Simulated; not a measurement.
# Hg2Ru: a trial structure relaxed, part 2 of 3

Aim: relax Hg2Ru from this start, MoSi2 (C11b) type (I4/mmm, No. 139), and see where it ends.

DFT PBE, scalar-relativistic, plane waves, PAW. The steps go on from the part before.

## (3) Rough relaxation on the coarse mesh

input.yaml

```yaml
crystal:
  lattice:
    - [-1.837434556, 1.837434556, 4.5074566451]
    - [1.837434556, -1.837434556, 4.5074566451]
    - [1.837434556, 1.837434556, -4.5074566451]
  atoms:
    - { symbol: Hg, position: [0.665, 0.665, 0.0] }
    - { symbol: Hg, position: [0.335, 0.335, 0.0] }
    - { symbol: Ru, position: [0.0, 0.0, 0.0] }
basis:
  ecutwfc: 420
kpoints:
  mp_grid: { grid: [6, 6, 6] }
hamiltonian:
  xc: pbe
scf:
  occupations: { method: gaussian, width: 0.1 }
  lower_state_search: "off"
output:
  forces: true
  stress: true
  eigenvalues: true
relax:
  adjacent_minimum: "off"
  f_tol: 0.04
  max_steps: 70
  cell: { stress_tol: 0.4 }
```

Run with:

```sh
$ dft run input.yaml --threads 1 --pin off --max-ram 2560MiB --backend cpu --events-out ev --progress --plain --runs-dir out
```

Output:

```text
Warning: RAYON_NUM_THREADS=1 ignored (pool sized by the plan → 1); use --threads N
basis.fft_grid_basis auto: the FFT boxes are laid along the combinations [[1, 0, 1], [0, 1, 1], [0, 0, 1]] of the cell's own vectors, 3.675, 3.675 and 5.203 Å long. The dense box has 25×25×36 points. Along the cell's own vectors, as sized, it would have 36×36×36, 2.07 times as many. Of the 16 symmetry operations that the crystal satisfies within crystal.symmetry.tolerance (time reversal apart; of a slab, those that keep its plane) the dense box along the cell's own vectors carries 16, and the one as laid loses 12 of those. basis.fft_grid_basis: typed keeps the cell's own vectors: state it where this run's energies or levels are differenced outside the engine with another run's, or held beside a run that keeps those vectors.
Engine: dft, x86_64-unknown-linux-gnu
Pseudopotentials: kind: paw
Pseudopotential: Hg, paw, valence charge 20, recommended cutoff 420 eV (normal), Hg.paw
Pseudopotential: Ru, paw, valence charge 16, recommended cutoff 420 eV (normal), Ru.paw
Functional definition: PBE
  parameter kappa = 0.804
  parameter beta = 0.06672455060314922
  exchange = pbe_x(kappa = kappa, mu = beta*pi^2/3)
  correlation = pbe_c(beta = beta)
Crystal: 3 atoms, lattice volume = 60.872 Å³
Basis set: ecut = 420 eV, 1203 PW (Γ), FFT grids on a1+a3, a2+a3, a3, exchange–correlation on 50×50×72 points (8 copies of the dense FFT grid, shifted against one another)
Bands: 34, of which v1, the nominal top of the filled ones, is band 28 counted from 1 (27 counted from 0)
Symmetry: 16 space group operations
Space group: I4/mmm (ITA 139), of the structure as read, at distance tolerance 3.9e-5 Å
k-points: 30 of 216
Non-local potential: Hg, projectors of the file, l = 0: 3, l = 1: 2, l = 2: 2, l = 3: 1
Non-local potential: Ru, projectors of the file, l = 0: 3, l = 1: 2, l = 2: 2, l = 3: 1
PAW form: soft (Blöchl's): semilocal exchange-correlation on the pseudo side does not see the compensation charge
PAW one-centre angular grid: Hg, 590 points (default); XC on 64 Gauss nodes
PAW one-centre angular grid: Ru, 590 points (default); XC on 64 Gauss nodes
Initial density: superposition of atomic densities (neutral atoms: chi_scale 0, normalization atom), corrected by the library's trained network
Initial wavefunctions: pseudopotential atomic-orbital guess
Functional: x = pbe(κ = 0.804, μ = 0.2195149727645171), c = pbe(β = 0.06672455060314922)
SCF iter   1: F=—  HF=-33503.475332 eV  |F-HF|=—  |Δ(HF+E_count)|=         —  Δρ=9.41e-3  dr2=7.92e-2  ethr=1.77e-3  ⟨swp⟩=5.6  Hψ=3543  notcnv=0
preconditioner: auto → Kerker (q_TF=auto, 2.691 Å⁻¹)  [metal: Δε(μ)=0.043 eV  Ē_g=9.621 eV  σ=0.100 eV  W_gap=0.24  n_scr=14 (ndim 8)  ℏωp=26.9 eV  f_vac=0.000  D(μ)=2.71/eV (n_scr^D=32)]
SCF iter   2: F=—  HF=-33503.469373 eV  |F-HF|=—  |Δ(HF+E_count)|=   5.96e-3  Δρ=3.86e-3  dr2=2.07e-2  ethr=1.41e-4  ⟨swp⟩=1.0  Hψ=1260  notcnv=0  defer=1
SCF iter   3: F=—  HF=-33503.466865 eV  |F-HF|=—  |Δ(HF+E_count)|=   2.51e-3  Δρ=8.88e-4  dr2=1.38e-3  ethr=3.70e-5  ⟨swp⟩=1.6  Hψ=1010  notcnv=0  defer=1
SCF iter   4: F=—  HF=-33503.466630 eV  |F-HF|=—  |Δ(HF+E_count)|=   2.35e-4  Δρ=2.68e-4  dr2=5.23e-5  ethr=2.47e-6  ⟨swp⟩=2.4  Hψ=1355  notcnv=0  defer=1
SCF iter   5: F=—  HF=-33503.466620 eV  |F-HF|=—  |Δ(HF+E_count)|=   1.07e-5  Δρ=1.38e-4  dr2=9.57e-6  ethr=9.35e-8  ⟨swp⟩=2.2  Hψ=1677  notcnv=0  defer=1
SCF iter   6: F=—  HF=-33503.466619 eV  |F-HF|=—  |Δ(HF+E_count)|=   1.07e-6  Δρ=4.87e-5  dr2=9.57e-7  ethr=1.71e-8  ⟨swp⟩=2.5  Hψ=1725  notcnv=0  defer=1
SCF iter   7: F=-33503.466619 eV  HF=-33503.466619 eV  |F-HF|=2.60e-8  |Δ(HF+E_count)|=   5.63e-8  Δρ=1.01e-5  dr2=6.89e-8  ethr=1.79e-10  ⟨swp⟩=7.9  Hψ=4288  notcnv=0
SCF 1 converged in 7 iterations: F = -33503.466619 eV  dr2 = 6.89e-8
relax step   1: F+E_penalty+E_count = -33503.46661858 eV  Δ(F+E_penalty+E_count) = +0.000e0 eV  max|allowed force component| = 4.734e-1 eV/Å  Δτ_max = 0.0000 Å  P = -7.006 GPa  Ω = 60.872 Å³  (7 SCF iters, dr2 threshold 1.00e-7 eV, accepted)
Crystal: 3 atoms, lattice volume = 53.437 Å³
Basis set: ecut = 420 eV, 1055 PW (Γ), FFT grids on a1+a3, a2+a3, a3, exchange–correlation on 50×50×72 points (8 copies of the dense FFT grid, shifted against one another)
Initial density: handed on by an earlier stage of this run
Initial wavefunctions: those handed on with the density
iter 1 solved again at ethr=1.35e-4 eV; its pass at ethr=3.10e-3 eV (dr2=7.57e-2 eV) is discarded
SCF iter   1: F=—  HF=-33503.524823 eV  |F-HF|=—  |Δ(HF+E_count)|=         —  Δρ=9.97e-3  dr2=7.69e-2  ethr=1.35e-4  ⟨swp⟩=1.1  Hψ=4888  notcnv=0
preconditioner: auto → Kerker (q_TF=auto, 2.750 Å⁻¹)  [metal: Δε(μ)=0.014 eV  Ē_g=10.510 eV  σ=0.100 eV  W_gap=0.08  n_scr=14 (ndim 8)  ℏωp=28.7 eV  f_vac=0.000  D(μ)=2.33/eV (n_scr^D=22)]
SCF iter   2: F=—  HF=-33503.514111 eV  |F-HF|=—  |Δ(HF+E_count)|=   1.07e-2  Δρ=5.39e-3  dr2=2.48e-2  ethr=1.35e-4  ⟨swp⟩=1.0  Hψ=1020  notcnv=0
SCF iter   3: F=—  HF=-33503.509049 eV  |F-HF|=—  |Δ(HF+E_count)|=   5.06e-3  Δρ=1.20e-3  dr2=9.56e-4  ethr=4.42e-5  ⟨swp⟩=2.4  Hψ=1426  notcnv=0
SCF iter   4: F=—  HF=-33503.508892 eV  |F-HF|=—  |Δ(HF+E_count)|=   1.56e-4  Δρ=2.22e-4  dr2=3.33e-5  ethr=1.71e-6  ⟨swp⟩=2.6  Hψ=1664  notcnv=0
SCF iter   5: F=—  HF=-33503.508898 eV  |F-HF|=—  |Δ(HF+E_count)|=   6.02e-6  Δρ=7.65e-5  dr2=4.27e-6  ethr=5.95e-8  ⟨swp⟩=2.3  Hψ=1486  notcnv=0
SCF iter   6: F=-33503.508898 eV  HF=-33503.508898 eV  |F-HF|=5.45e-8  |Δ(HF+E_count)|=   4.09e-7  Δρ=2.01e-5  dr2=2.25e-7  ethr=5.36e-10  ⟨swp⟩=3.7  Hψ=4331  notcnv=0
SCF 2 converged in 6 iterations: F = -33503.508898 eV  dr2 = 2.25e-7
relax step   2: F+E_penalty+E_count = -33503.50889799 eV  Δ(F+E_penalty+E_count) = -4.228e-2 eV  max|allowed force component| = 7.646e-1 eV/Å  Δτ_max = 0.0761 Å  P = +8.328 GPa  Ω = 53.437 Å³  energy of the carried Pulay correction = +2.574e-3 eV  (6 SCF iters, dr2 threshold 3.00e-7 eV, accepted)
Crystal: 3 atoms, lattice volume = 56.918 Å³
Basis set: ecut = 420 eV, 1087 PW (Γ), FFT grids on a1+a3, a2+a3, a3, exchange–correlation on 50×50×72 points (8 copies of the dense FFT grid, shifted against one another)
iter 1 solved again at ethr=4.32e-5 eV; its pass at ethr=3.10e-3 eV (dr2=2.42e-2 eV) is discarded
SCF iter   1: F=—  HF=-33503.616767 eV  |F-HF|=—  |Δ(HF+E_count)|=         —  Δρ=5.27e-3  dr2=2.48e-2  ethr=4.32e-5  ⟨swp⟩=2.0  Hψ=4676  notcnv=0
preconditioner: auto → Kerker (q_TF=auto, 2.721 Å⁻¹)  [metal: Δε(μ)=0.005 eV  Ē_g=10.150 eV  σ=0.100 eV  W_gap=0.03  n_scr=14 (ndim 8)  ℏωp=27.8 eV  f_vac=0.000  D(μ)=2.81/eV (n_scr^D=32)]
SCF iter   2: F=—  HF=-33503.613532 eV  |F-HF|=—  |Δ(HF+E_count)|=   3.23e-3  Δρ=2.84e-3  dr2=7.88e-3  ethr=4.32e-5  ⟨swp⟩=1.0  Hψ=1020  notcnv=0
SCF iter   3: F=—  HF=-33503.612070 eV  |F-HF|=—  |Δ(HF+E_count)|=   1.46e-3  Δρ=6.57e-4  dr2=2.46e-4  ethr=1.41e-5  ⟨swp⟩=2.5  Hψ=1449  notcnv=0
SCF iter   4: F=—  HF=-33503.612045 eV  |F-HF|=—  |Δ(HF+E_count)|=   2.43e-5  Δρ=1.15e-4  dr2=1.01e-5  ethr=4.39e-7  ⟨swp⟩=2.8  Hψ=1753  notcnv=0
SCF iter   5: F=—  HF=-33503.612045 eV  |F-HF|=—  |Δ(HF+E_count)|=   5.16e-7  Δρ=3.72e-5  dr2=8.19e-7  ethr=1.81e-8  ⟨swp⟩=2.4  Hψ=1543  notcnv=0
SCF iter   6: F=-33503.612045 eV  HF=-33503.612045 eV  |F-HF|=2.86e-8  |Δ(HF+E_count)|=   4.24e-8  Δρ=1.68e-5  dr2=9.60e-8  ethr=5.36e-10  ⟨swp⟩=5.2  Hψ=3975  notcnv=0
SCF 3 converged in 6 iterations: F = -33503.612045 eV  dr2 = 9.60e-8
relax step   3: F+E_penalty+E_count = -33503.61204474 eV  Δ(F+E_penalty+E_count) = -1.031e-1 eV  max|allowed force component| = 1.431e-1 eV/Å  Δτ_max = 0.0414 Å  P = -1.080 GPa  Ω = 56.918 Å³  energy of the carried Pulay correction = +1.328e-3 eV  (6 SCF iters, dr2 threshold 3.00e-7 eV, accepted)
[... from here on, the SCF cycles and remarks between the steps are left out ...]
relax step   4: F+E_penalty+E_count = -33503.62605009 eV  Δ(F+E_penalty+E_count) = -1.401e-2 eV  max|allowed force component| = 6.947e-2 eV/Å  Δτ_max = 0.0100 Å  P = -0.116 GPa  Ω = 56.425 Å³  energy of the carried Pulay correction = +1.501e-3 eV  (6 SCF iters, dr2 threshold 3.00e-7 eV, accepted)
relax step   5: F+E_penalty+E_count = -33503.67111436 eV  Δ(F+E_penalty+E_count) = -4.506e-2 eV  max|allowed force component| = 1.410e-1 eV/Å  Δτ_max = 0.0318 Å  P = +2.125 GPa  Ω = 55.560 Å³  energy of the carried Pulay correction = +1.806e-3 eV  (6 SCF iters, dr2 threshold 3.00e-7 eV, accepted)
relax step   6: F+E_penalty+E_count = -33503.72373421 eV  Δ(F+E_penalty+E_count) = -5.262e-2 eV  max|allowed force component| = 1.570e-1 eV/Å  Δτ_max = 0.0155 Å  P = +1.973 GPa  Ω = 55.655 Å³  energy of the carried Pulay correction = +1.772e-3 eV  (6 SCF iters, dr2 threshold 3.00e-7 eV, accepted)
relax step   7: F+E_penalty+E_count = -33503.77244602 eV  Δ(F+E_penalty+E_count) = -4.871e-2 eV  max|allowed force component| = 2.994e-2 eV/Å  Δτ_max = 0.0001 Å  P = +1.132 GPa  Ω = 55.881 Å³  energy of the carried Pulay correction = +1.692e-3 eV  (6 SCF iters, dr2 threshold 3.00e-7 eV, accepted)
relax step   8: F+E_penalty+E_count = -33503.78539774 eV  Δ(F+E_penalty+E_count) = -1.295e-2 eV  max|allowed force component| = 1.288e-2 eV/Å  Δτ_max = 0.0153 Å  P = -0.303 GPa  Ω = 56.356 Å³  energy of the carried Pulay correction = +1.524e-3 eV  (6 SCF iters, dr2 threshold 3.00e-7 eV, accepted)
relax step   9: F+E_penalty+E_count = -33503.76955781 eV  Δ(F+E_penalty+E_count) = +1.584e-2 eV  max|allowed force component| = 1.868e-1 eV/Å  Δτ_max = 0.0105 Å  P = -3.037 GPa  Ω = 57.784 Å³  energy of the carried Pulay correction = +1.030e-3 eV  (6 SCF iters, dr2 threshold 3.00e-7 eV, rejected (line search))
relax step  10: F+E_penalty+E_count = -33503.78721581 eV  Δ(F+E_penalty+E_count) = -1.818e-3 eV  max|allowed force component| = 1.442e-3 eV/Å  Δτ_max = 0.0009 Å  P = +0.012 GPa  Ω = 56.295 Å³  energy of the carried Pulay correction = +1.546e-3 eV  (8 SCF iters, accepted)
relax step  11: F+E_penalty+E_count = -33503.82031236 eV  Δ(F+E_penalty+E_count) = -3.310e-2 eV  max|allowed force component| = 1.016e-2 eV/Å  Δτ_max = 0.0000 Å  P = +1.104 GPa  Ω = 56.295 Å³  stress off target by 2.91e0 GPa  SCF on the basis re-selected at this cell (its energy is not comparable with the rows above)  (6 SCF iters)
relax step  12: F+E_penalty+E_count = -33503.83864341 eV  Δ(F+E_penalty+E_count) = -1.833e-2 eV  max|allowed force component| = 1.505e-2 eV/Å  Δτ_max = 0.0058 Å  P = +0.815 GPa  Ω = 56.543 Å³  energy of the carried Pulay correction = -7.293e-5 eV  (6 SCF iters, dr2 threshold 3.00e-7 eV, accepted)
relax step  13: F+E_penalty+E_count = -33503.85849260 eV  Δ(F+E_penalty+E_count) = -1.985e-2 eV  max|allowed force component| = 3.854e-2 eV/Å  Δτ_max = 0.0143 Å  P = +0.433 GPa  Ω = 57.029 Å³  energy of the carried Pulay correction = -2.227e-4 eV  (6 SCF iters, dr2 threshold 3.00e-7 eV, accepted)
relax step  14: F+E_penalty+E_count = -33503.86981675 eV  Δ(F+E_penalty+E_count) = -1.132e-2 eV  max|allowed force component| = 1.117e-1 eV/Å  Δτ_max = 0.0109 Å  P = +0.323 GPa  Ω = 56.869 Å³  energy of the carried Pulay correction = -1.356e-4 eV  (6 SCF iters, dr2 threshold 3.00e-7 eV, accepted)
relax step  15: F+E_penalty+E_count = -33503.87172908 eV  Δ(F+E_penalty+E_count) = -1.912e-3 eV  max|allowed force component| = 6.004e-2 eV/Å  Δτ_max = 0.0255 Å  P = +0.105 GPa  Ω = 57.555 Å³  energy of the carried Pulay correction = -3.627e-4 eV  (6 SCF iters, dr2 threshold 3.00e-7 eV, accepted)
relax step  16: F+E_penalty+E_count = -33503.87244934 eV  Δ(F+E_penalty+E_count) = -7.203e-4 eV  max|allowed force component| = 1.860e-2 eV/Å  Δτ_max = 0.0084 Å  P = -0.334 GPa  Ω = 57.570 Å³  energy of the carried Pulay correction = -3.722e-4 eV  (6 SCF iters, dr2 threshold 2.25e-7 eV, accepted)
Basis set: ecut = 420 eV, 1135 PW (Γ), FFT grids on a1+a3, a2+a3, a3, exchange–correlation on 48×48×90 points (8 copies of the dense FFT grid, shifted against one another)
iter 1 solved again at ethr=7.22e-8 eV; its pass at ethr=3.10e-3 eV (dr2=4.04e-5 eV) is discarded
SCF iter   1: F=—  HF=-33503.873538 eV  |F-HF|=—  |Δ(HF+E_count)|=         —  Δρ=6.08e-4  dr2=9.59e-6  ethr=7.22e-8  ⟨swp⟩=3.0  Hψ=6386  notcnv=0
preconditioner: auto → Kerker (q_TF=auto, 2.716 Å⁻¹)  [metal: Δε(μ)=0.006 eV  Ē_g=10.079 eV  σ=0.100 eV  W_gap=0.04  n_scr=20 (ndim 8)  ℏωp=27.7 eV  f_vac=0.000  D(μ)=3.72/eV (n_scr^D=42)]
SCF iter   2: F=—  HF=-33503.874151 eV  |F-HF|=—  |Δ(HF+E_count)|=   6.13e-4  Δρ=3.12e-4  dr2=2.41e-6  ethr=1.71e-8  ⟨swp⟩=2.4  Hψ=1438  notcnv=0
SCF iter   3: F=—  HF=-33503.874353 eV  |F-HF|=—  |Δ(HF+E_count)|=   2.02e-4  Δρ=1.82e-5  dr2=4.36e-8  ethr=4.30e-9  ⟨swp⟩=2.0  Hψ=1512  notcnv=0
iter 4 did not close the SCF: its close was put off for the readings that it lacked (scf_convergence_deferred on its scf_iter line)
SCF iter   4: F=-33503.874354 eV  HF=-33503.874354 eV  |F-HF|=1.48e-9  |Δ(HF+E_count)|=   4.26e-7  Δρ=2.02e-6  dr2=1.64e-9  ethr=7.78e-11  ⟨swp⟩=2.0  Hψ=1494  notcnv=0
iter 5 did not close the SCF: its close was put off for the readings that it lacked (scf_convergence_deferred on its scf_iter line)
SCF iter   5: F=-33503.874354 eV  HF=-33503.874354 eV  |F-HF|=1.09e-10  |Δ(HF+E_count)|=   2.27e-9  Δρ=4.23e-7  dr2=1.78e-10  ethr=2.92e-12  ⟨swp⟩=2.2  Hψ=1546  notcnv=0
SCF iter   6: F=-33503.874354 eV  HF=-33503.874354 eV  |F-HF|=2.18e-11  |Δ(HF+E_count)|=  1.46e-11  Δρ=1.94e-7  dr2=3.00e-11  ethr=1.00e-12  ⟨swp⟩=2.0  Hψ=2827  notcnv=0
SCF 17 converged in 6 iterations: F = -33503.874354 eV  dr2 = 3.00e-11
relax step  17: F+E_penalty+E_count = -33503.87435364 eV  Δ(F+E_penalty+E_count) = -1.904e-3 eV  max|allowed force component| = 1.804e-2 eV/Å  Δτ_max = 0.0000 Å  P = -0.233 GPa  Ω = 57.570 Å³  stress off target by 3.02e-1 GPa  SCF on the basis re-selected at this cell (its energy is not comparable with the rows above)  (6 SCF iters)
basis re-selected at this cell: Δ(F+E_penalty+E_count) = -1.904e-3 eV, ΔP = +0.101 GPa vs the last step (what re-selecting the basis moved, of the pressure what is left beyond the Pulay correction that the steps carried, after the strain that the cell walked since its last selection, with what the two solves' SCF thresholds leave and, on support functions, any second-order correction that the steps lacked; it is no measure of the basis error at this ecutwfc). The dense FFT grid was sized anew with the basis: this SCF ran on 24×24×45 points, the steps before it on 24×24×40, so part of this shift can come from that change (see relax.cell in the input reference). This SCF's stress stands 3.02e-1 GPa from its target on what of the cell is left free (relax.cell.stress_tol is 4.00e-1 GPa) and its largest allowed force component is 1.80e-2 eV/Å (relax.f_tol is 4.00e-2 eV/Å): within both
SCF converged after 6 iterations
Free energy (F): -33503.874354 eV
Harris-Foulkes:  -33503.874354 eV  (|F-HF|=2.18e-11)
Internal energy: -33503.855773 eV  (E = F + TS)
E sigma→0 (E₀):  -33503.865063 eV
Entropy (-TS):   -0.018580 eV (-6.193 meV/atom)
Fermi energy:    17.881563 eV
--- Per-component energies (eV) ---
  E_band       = -788.669930
  E_kinetic    = 1722.288246
  E_local      = -6076.695280  (includes V_loc(G=0)·N_el)
  E_nonlocal   = 490.180552
  E_hartree    = 2471.078354
  E_xc         = -630.962232
  E_vxc        = -763.339159  (∫ρ·V_xc dr)
  E_paw        = -23349.344013  (= ΣΔE_a)
  E_vpaw       = -1103.262872  (= ΣTr[D̂ρ^β])
  E_aug_tail   = 0.001723  (compensation charges beyond the density's cutoff)
  E_ewald      = -8130.403124
  E_smearing   = -0.018580  (= −TS)
  E_closure    = 0.000000  (closes the sum)
  Σ components = -33503.874354   (vs F -33503.874354, Δ=0.00e0)
--- Forces (eV/Å), atoms counted from 1 ---
  atom   1  Hg     0.00000000     0.00000000    -0.01803862
  atom   2  Hg     0.00000000     0.00000000     0.01803862
  atom   3  Ru    -0.00000000     0.00000000     0.00000000
  max |Σ_I F_I| component: 1.73e-18 eV/Å
--- Stress (GPa, compression-positive) ---
       -0.301950       0.000000       0.000000
        0.000000      -0.301950       0.000000
        0.000000       0.000000      -0.096510
  P = ⅓ Tr σ = -0.2335 GPa (-2.335 kbar)
--- Band table (eV; the first three rows and the last of 30) ---
  k-point 0: bands = ["-97.2122", "-97.2115", "-53.9523", "-45.6695", "-45.6504", "-45.6418", "-45.6418", "-45.6358", "-45.6358", "-23.9710", "-23.9339", "-23.9339", "8.5020", "9.6979", "9.7133", "9.9204", "10.3326", "10.8158", "10.8158", "11.3682", "11.4252", "11.4252", "11.6108", "14.0248", "14.3013", "15.6825", "17.4782", "17.4782", "17.8100", "18.2439", "27.8303", "27.8303", "27.8481", "27.8481"]
  k-point 1: bands = ["-97.2118", "-97.2112", "-53.9479", "-45.6671", "-45.6539", "-45.6490", "-45.6445", "-45.6438", "-45.6424", "-23.9646", "-23.9638", "-23.9626", "9.4800", "10.0849", "10.2169", "10.2929", "10.5633", "10.5772", "10.6887", "10.8353", "11.2031", "11.2578", "11.3269", "13.9788", "15.4483", "16.2397", "17.2144", "17.5708", "18.3899", "18.5039", "23.7141", "25.2770", "25.4300", "25.9350"]
  k-point 2: bands = ["-97.2109", "-97.2107", "-53.9391", "-45.6651", "-45.6634", "-45.6598", "-45.6569", "-45.6557", "-45.6507", "-24.0209", "-24.0197", "-23.9523", "9.9229", "10.0025", "10.0855", "10.1528", "10.8764", "10.9050", "10.9272", "11.1871", "11.3045", "11.5335", "13.0021", "15.0103", "15.8195", "16.3238", "17.5784", "17.6253", "19.4423", "20.7928", "22.0397", "22.5215", "22.6107", "24.0455"]
  k-point 29: bands = ["-97.2122", "-97.2115", "-53.9523", "-45.6679", "-45.6520", "-45.6419", "-45.6419", "-45.6357", "-45.6357", "-23.9711", "-23.9339", "-23.9339", "9.2922", "9.4351", "9.5681", "10.0704", "10.5265", "10.8288", "10.8288", "11.0893", "11.3896", "11.3896", "11.4207", "11.5546", "15.6468", "16.5923", "17.6380", "17.6380", "18.2511", "19.7543", "23.5267", "25.5022", "25.5022", "30.6249"]
--- Relaxed structure (15 steps of the walk, 14 accepted, 2 SCFs on fresh bases) ---
  F+E_penalty+E_count = -33503.87435364 eV   max|allowed force component| = 1.804e-2 eV/Å   (the final SCF, on the basis selected at the relaxed cell)
  cell:  # Å, volume = 57.5698 Å³
    - [-1.5550802633327394, 1.5550802633327394, 5.951532878903381]
    - [1.5550802633327394, -1.5550802633327394, 5.951532878903381]
    - [1.5550802633327394, 1.5550802633327394, -5.951532878903381]
  atoms:
    - { symbol: Hg, position: [0.6503080595768674, 0.6503080595768674, 6.497883909663917e-35] }
    - { symbol: Hg, position: [0.34969194042313245, 0.34969194042313245, -2.4004889853308953e-34] }
    - { symbol: Ru, position: [-1.4339082708247853e-34, 9.225139773387794e-34, 9.500337187677819e-34] }
```

Wall time 42 s (1 thread of Intel Xeon Platinum 8488C (Sapphire Rapids), shared host); peak memory 0.41 GiB.

Step by step:

| step | energy from step 1 (eV/cell) | largest force component (eV/Å) | pressure (GPa) | volume (Å³) |
| --- | --- | --- | --- | --- |
| 1 | 0.0000 | 0.4734 | -7.01 | 60.87 |
| 2 | -0.0423 | 0.7646 | 8.33 | 53.44 |
| 3 | -0.1454 | 0.1431 | -1.08 | 56.92 |
| 4 | -0.1594 | 0.0695 | -0.12 | 56.42 |
| 5 | -0.2045 | 0.1410 | 2.12 | 55.56 |
| 6 | -0.2571 | 0.1570 | 1.97 | 55.66 |
| 7 | -0.3058 | 0.0299 | 1.13 | 55.88 |
| 8 | -0.3188 | 0.0129 | -0.30 | 56.36 |
| 9 | -0.3029 | 0.1868 | -3.04 | 57.78 |
| 10 | -0.3206 | 0.0014 | 0.01 | 56.30 |
| 11 | -0.3537 | 0.0102 | 1.10 | 56.30 |
| 12 | -0.3720 | 0.0150 | 0.81 | 56.54 |
| 13 | -0.3919 | 0.0385 | 0.43 | 57.03 |
| 14 | -0.4032 | 0.1117 | 0.32 | 56.87 |
| 15 | -0.4051 | 0.0600 | 0.11 | 57.56 |
| 16 | -0.4058 | 0.0186 | -0.33 | 57.57 |
| 17 | -0.4077 | 0.0180 | -0.23 | 57.57 |

Step 1 is the start. Steps 11, 17 each repeat the geometry before them on a plane-wave basis chosen anew, so the energy can jump there without any move. Step 9 was tried and not accepted.

Lengths and angles in the start's conventional setting:

|  | before | after | change |
| --- | --- | --- | --- |
| a (Å) | 3.675 | 3.110 | -15.4 % |
| b (Å) | 3.675 | 3.110 | -15.4 % |
| c (Å) | 9.015 | 11.903 | +32.0 % |
| volume (Å³/atom) | 20.29 | 19.19 | -5.4 % |
| shortest distance (Å) | 2.975 | 2.835 | -4.7 % |
| space group (0.01 Å) | I4/mmm | I4/mmm | same |

The run keeps the 16 symmetry operations of the start, so it could not have lowered the symmetry.

(Part 2 of 3 ends here.)
